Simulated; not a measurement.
# Be2BH6: from a guess to a relaxed structure, part 3 of 4

The task: take a trial cell of Be2BH6 to zero force and stress.

DFT PBE, scalar-relativistic, plane waves, PAW.

## 4. Another rough relaxation

The end of the coarse run is made exact in the group found at a tolerance of 0.06 Å and reduced to its primitive cell.

File input.yaml:

```yaml
crystal:
  lattice:
    - [0.0, 2.8064719362, 2.8064719362]
    - [2.8064719362, 0.0, 2.8064719362]
    - [2.8064719362, 2.8064719362, 0.0]
  atoms:
    - { symbol: Be, position: [0.25, 0.25, 0.25] }
    - { symbol: Be, position: [0.75, 0.75, 0.75] }
    - { symbol: B, position: [0.0, 0.0, 0.0] }
    - { symbol: H, position: [0.7419835953, 0.2580164047, 0.2580164047] }
    - { symbol: H, position: [0.2580164047, 0.7419835953, 0.7419835953] }
    - { symbol: H, position: [0.2580164047, 0.7419835953, 0.2580164047] }
    - { symbol: H, position: [0.7419835953, 0.2580164047, 0.7419835953] }
    - { symbol: H, position: [0.2580164047, 0.2580164047, 0.7419835953] }
    - { symbol: H, position: [0.7419835953, 0.7419835953, 0.2580164047] }
basis:
  ecutwfc: 420
kpoints:
  mp_grid: { grid: [6, 6, 6] }
hamiltonian:
  xc: pbe
scf:
  occupations: { method: gaussian, width: 0.1 }
  lower_state_search: "off"
output:
  forces: true
  stress: true
  eigenvalues: true
relax:
  adjacent_minimum: "off"
  f_tol: 0.04
  max_steps: 70
  cell: { stress_tol: 0.4 }
```

Command:

```
$ dft run input.yaml --threads 1 --pin off --max-ram 2048MiB --backend cpu --events-out ev --progress --plain --runs-dir out
```

What it wrote (excerpt; [...] marks lines left out):

```text
[...]
relax step   4: F+E_penalty+E_count = -429.51079993 eV  Δ(F+E_penalty+E_count) = +1.571e-3 eV  max|allowed force component| = 1.434e-2 eV/Å  Δτ_max = 0.0000 Å  P = -0.203 GPa  Ω = 43.296 Å³  stress off target by 2.03e-1 GPa  SCF on the basis re-selected at this cell (its energy is not [...]
SCF converged after 4 iterations
Free energy (F): -429.510800 eV
[...]
E sigma→0 (E₀):  -429.506150 eV
[...]
    - { symbol: H, position: [0.740397647762692, 0.2596023522373082, 0.2596023522373082] }
    - { symbol: H, position: [0.2596023522373083, 0.7403976477626919, 0.740397647762692] }
    - { symbol: H, position: [0.2596023522373082, 0.740397647762692, 0.2596023522373082] }
    - { symbol: H, position: [0.7403976477626919, 0.2596023522373083, 0.740397647762692] }
    - { symbol: H, position: [0.2596023522373082, 0.2596023522373082, 0.740397647762692] }
    - { symbol: H, position: [0.7403976477626919, 0.7403976477626919, 0.2596023522373083] }
```

It took 3.3 s on 1 thread of Arm Neoverse V2, shared host; peak memory 0.28 GiB.

## 5. Final relaxation

The end of the coarse run is made exact in the group found at a tolerance of 0.06 Å and reduced to its primitive cell.

File input.yaml:

```yaml
crystal:
  lattice:
    - [0.0, 2.7870074127, 2.7870074127]
    - [2.7870074127, 0.0, 2.7870074127]
    - [2.7870074127, 2.7870074127, 0.0]
  atoms:
    - { symbol: Be, position: [0.25, 0.25, 0.25] }
    - { symbol: Be, position: [0.75, 0.75, 0.75] }
    - { symbol: B, position: [0.0, 0.0, 0.0] }
    - { symbol: H, position: [0.7403976478, 0.2596023522, 0.2596023522] }
    - { symbol: H, position: [0.2596023522, 0.7403976478, 0.7403976478] }
    - { symbol: H, position: [0.2596023522, 0.7403976478, 0.2596023522] }
    - { symbol: H, position: [0.7403976478, 0.2596023522, 0.7403976478] }
    - { symbol: H, position: [0.2596023522, 0.2596023522, 0.7403976478] }
    - { symbol: H, position: [0.7403976478, 0.7403976478, 0.2596023522] }
basis:
  ecutwfc: 420
kpoints:
  mp_grid: { grid: [12, 12, 12] }
hamiltonian:
  xc: pbe
scf:
  occupations: { method: gaussian, width: 0.1 }
output:
  forces: true
  stress: true
  eigenvalues: true
relax:
  adjacent_minimum: "off"
  f_tol: 0.01
  max_steps: 80
  cell: { stress_tol: 0.05 }
```

Command:

```
$ dft run input.yaml --threads 1 --pin off --max-ram 2048MiB --backend cpu --events-out ev --progress --plain --runs-dir out
```

What it wrote:

```text
Warning: RAYON_NUM_THREADS=1 ignored (pool sized by the plan → 1); use --threads N
[... 10 set-up lines as earlier in the session ...]
Crystal: 9 atoms, lattice volume = 43.296 Å³
Basis set: ecut = 420 eV, 869 PW (Γ), exchange–correlation on 54×54×54 points (8 copies of the dense FFT grid, shifted against one another)
Bands: 16, of which v1, the nominal top of the filled ones, is band 7 counted from 1 (6 counted from 0)
[... 1 set-up line as earlier in the session ...]
Space group: Fm-3m (ITA 225), of the structure as read, at distance tolerance 3.5e-5 Å
k-points: 72 of 1728
[... 10 set-up lines as earlier in the session ...]
SCF iter   1: F=—  HF=-429.533694 eV  |F-HF|=—  |Δ(HF+E_count)|=         —  Δρ=8.15e-3  dr2=4.31e-2  ethr=1.77e-3  ⟨swp⟩=5.3  Hψ=6825  notcnv=0  defer=6
preconditioner: auto → none  [metal: Δε(μ)=0.022 eV  Ē_g=12.604 eV  σ=0.100 eV  W_gap=0.13  n_scr=8 (ndim 8)  ℏωp=20.3 eV  f_vac=0.000  D(μ)=1.36/eV (n_scr^D=14)  sad-step TF]
SCF iter   2: F=—  HF=-429.524077 eV  |F-HF|=—  |Δ(HF+E_count)|=   9.62e-3  Δρ=3.65e-3  dr2=9.00e-3  ethr=3.31e-4  ⟨swp⟩=1.0  Hψ=1728  notcnv=0  defer=8
SCF iter   3: F=—  HF=-429.522071 eV  |F-HF|=—  |Δ(HF+E_count)|=   2.01e-3  Δρ=4.48e-4  dr2=6.52e-5  ethr=6.92e-5  ⟨swp⟩=2.4  Hψ=1358  notcnv=0  defer=8
SCF iter   4: F=—  HF=-429.522056 eV  |F-HF|=—  |Δ(HF+E_count)|=   1.46e-5  Δρ=1.35e-4  dr2=8.62e-6  ethr=5.01e-7  ⟨swp⟩=2.2  Hψ=1379  notcnv=0  defer=8
SCF iter   5: F=—  HF=-429.522056 eV  |F-HF|=—  |Δ(HF+E_count)|=   5.05e-7  Δρ=3.00e-5  dr2=5.02e-7  ethr=6.63e-8  ⟨swp⟩=1.8  Hψ=1250  notcnv=0  defer=8
SCF iter   6: F=-429.522056 eV  HF=-429.522056 eV  |F-HF|=7.61e-10  |Δ(HF+E_count)|=   4.58e-8  Δρ=2.14e-6  dr2=1.20e-9  ethr=7.69e-10  ⟨swp⟩=7.8  Hψ=5479  notcnv=0
SCF 1 converged in 6 iterations: F = -429.522056 eV  dr2 = 1.20e-9
relax step   1: F+E_penalty+E_count = -429.52205580 eV  Δ(F+E_penalty+E_count) = +0.000e0 eV  max|allowed force component| = 5.576e-3 eV/Å  Δτ_max = 0.0000 Å  P = -0.205 GPa  Ω = 43.296 Å³  (6 SCF iters, dr2 threshold 1.00e-7 eV, accepted)
Crystal: 9 atoms, lattice volume = 43.220 Å³
[... 2 set-up lines as earlier in the session ...]
iter 1 solved again at ethr=2.47e-8 eV; its pass at ethr=3.10e-3 eV (dr2=3.21e-6 eV) is discarded
SCF iter   1: F=—  HF=-429.522262 eV  |F-HF|=—  |Δ(HF+E_count)|=         —  Δρ=1.03e-4  dr2=3.17e-6  ethr=2.47e-8  ⟨swp⟩=1.6  Hψ=5980  notcnv=0
preconditioner: auto → none  [metal: Δε(μ)=0.031 eV  Ē_g=12.627 eV  σ=0.100 eV  W_gap=0.17  n_scr=8 (ndim 8)  ℏωp=20.4 eV  f_vac=0.000  D(μ)=1.38/eV (n_scr^D=14)]
SCF iter   2: F=—  HF=-429.522251 eV  |F-HF|=—  |Δ(HF+E_count)|=   1.03e-5  Δρ=4.92e-5  dr2=5.44e-7  ethr=2.44e-8  ⟨swp⟩=1.3  Hψ=1251  notcnv=0
SCF iter   3: F=-429.522251 eV  HF=-429.522251 eV  |F-HF|=5.31e-8  |Δ(HF+E_count)|=   5.18e-8  Δρ=1.33e-5  dr2=9.00e-8  ethr=8.05e-10  ⟨swp⟩=4.6  Hψ=3874  notcnv=0
SCF 2 converged in 3 iterations: F = -429.522251 eV  dr2 = 9.00e-8
relax step   2: F+E_penalty+E_count = -429.52225117 eV  Δ(F+E_penalty+E_count) = -1.954e-4 eV  max|allowed force component| = 4.679e-3 eV/Å  Δτ_max = 0.0004 Å  P = -0.038 GPa  Ω = 43.220 Å³  energy of the carried Pulay correction = +1.507e-4 eV  (3 SCF iters, dr2 threshold 1.05e-7 eV, accepted)
[... 1 set-up line as earlier in the session ...]
iter 1 solved again at ethr=3.60e-7 eV; its pass at ethr=3.10e-3 eV (dr2=4.68e-5 eV) is discarded
SCF iter   1: F=—  HF=-429.522073 eV  |F-HF|=—  |Δ(HF+E_count)|=         —  Δρ=1.48e-5  dr2=9.23e-8  ethr=3.60e-7  ⟨swp⟩=2.2  Hψ=8958  notcnv=0
SCF iter   2: F=—  HF=-429.522063 eV  |F-HF|=—  |Δ(HF+E_count)|=   1.03e-5  Δρ=6.83e-6  dr2=9.43e-9  ethr=7.10e-10  ⟨swp⟩=2.2  Hψ=1586  notcnv=0
SCF iter   3: F=—  HF=-429.522063 eV  |F-HF|=—  |Δ(HF+E_count)|=   3.40e-9  Δρ=3.59e-6  dr2=1.84e-9  ethr=7.25e-11  ⟨swp⟩=2.1  Hψ=1418  notcnv=0
SCF iter   4: F=—  HF=-429.522063 eV  |F-HF|=—  |Δ(HF+E_count)|=   1.96e-9  Δρ=1.32e-6  dr2=2.69e-10  ethr=1.41e-11  ⟨swp⟩=1.6  Hψ=1389  notcnv=0
SCF iter   5: F=-429.522063 eV  HF=-429.522063 eV  |F-HF|=1.01e-11  |Δ(HF+E_count)|=  2.93e-10  Δρ=2.53e-7  dr2=1.05e-11  ethr=1.00e-12  ⟨swp⟩=4.0  Hψ=2825  notcnv=0
SCF 3 converged in 5 iterations: F = -429.522063 eV  dr2 = 1.05e-11
relax step   3: F+E_penalty+E_count = -429.52206313 eV  Δ(F+E_penalty+E_count) = +1.880e-4 eV  max|allowed force component| = 4.553e-3 eV/Å  Δτ_max = 0.0000 Å  P = -0.041 GPa  Ω = 43.220 Å³  stress off target by 4.07e-2 GPa  SCF on the basis re-selected at this cell (its energy is not comparable with the rows above)  (5 SCF iters)
basis re-selected at this cell: Δ(F+E_penalty+E_count) = +1.880e-4 eV, ΔP = -0.003 GPa vs the last step (what re-selecting the basis moved, of the pressure what is left beyond the Pulay correction that the steps carried, after the strain that the cell walked since its last selection, with what the two solves' SCF thresholds leave and, on support functions, any second-order correction that the steps lacked; it is no measure of the basis error at this ecutwfc). This SCF's stress stands 4.07e-2 GPa from its target on what of the cell is left free (relax.cell.stress_tol is 5.00e-2 GPa) and its largest allowed force component is 4.55e-3 eV/Å (relax.f_tol is 1.00e-2 eV/Å): within both
SCF converged after 5 iterations
Free energy (F): -429.522063 eV
Harris-Foulkes:  -429.522063 eV  (|F-HF|=1.01e-11)
Internal energy: -429.515176 eV  (E = F + TS)
E sigma→0 (E₀):  -429.518620 eV
Entropy (-TS):   -0.006887 eV (-0.765 meV/atom)
Fermi energy:    7.111620 eV
--- Per-component energies (eV) ---
  E_band       = 0.804459
  E_kinetic    = 168.207349
  E_local      = -74.591363  (includes V_loc(G=0)·N_el)
  E_nonlocal   = 27.657690
  E_hartree    = 18.547931
  E_xc         = -125.060583
  E_vxc        = -149.285818  (∫ρ·V_xc dr)
  E_paw        = -199.664296  (= ΣΔE_a)
  E_vpaw       = -8.272412  (= ΣTr[D̂ρ^β])
  E_aug_tail   = -0.006835  (compensation charges beyond the density's cutoff)
  E_ewald      = -244.605070
  E_smearing   = -0.006887  (= −TS)
  E_closure    = 0.000000  (closes the sum)
  Σ components = -429.522063   (vs F -429.522063, Δ=0.00e0)
--- Forces (eV/Å), atoms counted from 1 ---
  atom   1  Be     0.00000000     0.00000000     0.00000000
  atom   2  Be    -0.00000000    -0.00000000    -0.00000000
  atom   3  B     -0.00000000     0.00000000     0.00000000
  atom   4  H     -0.00455325     0.00000000     0.00000000
  atom   5  H      0.00455325    -0.00000000    -0.00000000
  atom   6  H      0.00000000    -0.00455325     0.00000000
  atom   7  H     -0.00000000     0.00455325    -0.00000000
  atom   8  H      0.00000000     0.00000000    -0.00455325
  atom   9  H     -0.00000000    -0.00000000     0.00455325
  max |Σ_I F_I| component: 2.97e-17 eV/Å
--- Stress (GPa, compression-positive) ---
       -0.040696      -0.000000      -0.000000
        0.000000      -0.040696      -0.000000
       -0.000000       0.000000      -0.040696
  P = ⅓ Tr σ = -0.0407 GPa (-0.407 kbar)
--- Band table (eV; the first three rows and the last of 72) ---
  k-point 0: bands = ["-8.4800", "0.8001", "0.8001", "0.8001", "6.3154", "6.3154", "6.3154", "6.7168", "6.9343", "6.9343", "9.5765", "9.5765", "9.5765", "11.7319", "14.9927", "19.9507"]
  k-point 1: bands = ["-8.3996", "0.3297", "0.7665", "0.7665", "6.3297", "6.3297", "6.4432", "6.5953", "6.5953", "7.0606", "9.5052", "10.2507", "10.2507", "11.9082", "15.2202", "19.6179"]
  k-point 2: bands = ["-8.1595", "-0.7372", "0.6883", "0.6883", "5.4567", "5.4567", "6.4892", "7.1274", "7.1274", "7.9962", "9.3899", "11.5875", "11.5875", "12.4588", "15.8255", "18.7845"]
  k-point 71: bands = ["-5.2744", "-3.1804", "-2.5027", "-2.5027", "3.5346", "4.9756", "8.1908", "8.1908", "12.5691", "12.7824", "12.7824", "13.9788", "14.4617", "14.7269", "16.4539", "16.4539"]
--- Relaxed structure (2 steps of the walk, 2 accepted, 1 SCFs on fresh bases) ---
  F+E_penalty+E_count = -429.52206313 eV   max|allowed force component| = 4.553e-3 eV/Å   (the final SCF, on the basis selected at the relaxed cell)
  cell:  # Å, volume = 43.2201 Å³
    - [-3.8215290246716924e-35, 2.785385067222366, 2.785385067222366]
    - [2.785385067222366, -9.681206862501621e-34, 2.785385067222366]
    - [2.785385067222366, 2.785385067222366, -9.299053960034451e-34]
  atoms:
    - { symbol: Be, position: [0.25, 0.25, 0.25] }
    - { symbol: Be, position: [0.75, 0.75, 0.75] }
    - { symbol: B, position: [3.241834974271913e-21, -3.2418349742719143e-21, 1.0806116580906092e-21] }
    - { symbol: H, position: [0.7403246406390347, 0.25967535936096525, 0.2596753593609653] }
    - { symbol: H, position: [0.2596753593609654, 0.7403246406390346, 0.7403246406390345] }
    - { symbol: H, position: [0.25967535936096525, 0.7403246406390347, 0.2596753593609653] }
    - { symbol: H, position: [0.7403246406390346, 0.2596753593609654, 0.7403246406390345] }
    - { symbol: H, position: [0.25967535936096525, 0.25967535936096525, 0.7403246406390347] }
    - { symbol: H, position: [0.7403246406390346, 0.7403246406390346, 0.2596753593609654] }
```

Run time: 7.7 s. Hardware: 1 thread of Arm Neoverse V2, shared host; peak memory 0.33 GiB.

Relaxation path:

| step | E - E(step 1) (eV/cell) | largest force component (eV/Å) | pressure (GPa) | volume (Å³) |
| --- | --- | --- | --- | --- |
| 1 | 0.0000 | 0.0056 | -0.20 | 43.30 |
| 2 | -0.0002 | 0.0047 | -0.04 | 43.22 |
| 3 | 0.0000 | 0.0046 | -0.04 | 43.22 |

Step 1 is the start. Step 3 repeats the geometry before it on a plane-wave basis chosen anew for that cell, so its energy need not be comparable with the rows above.

Lengths and angles in the start's conventional setting:

|  | before | after | change |
| --- | --- | --- | --- |
| a (Å) | 5.574 | 5.571 | -0.1 % |
| b (Å) | 5.574 | 5.571 | -0.1 % |
| c (Å) | 5.574 | 5.571 | -0.1 % |
| volume (Å³/atom) | 4.81 | 4.80 | -0.2 % |
| shortest distance (Å) | 1.447 | 1.447 | 0.0 % |
| space group (0.01 Å) | Fm-3m | Fm-3m | same |

Forces and stress were held to the start's 48 operations: a distortion of lower symmetry was not tested.

[end of part 3 of 4]
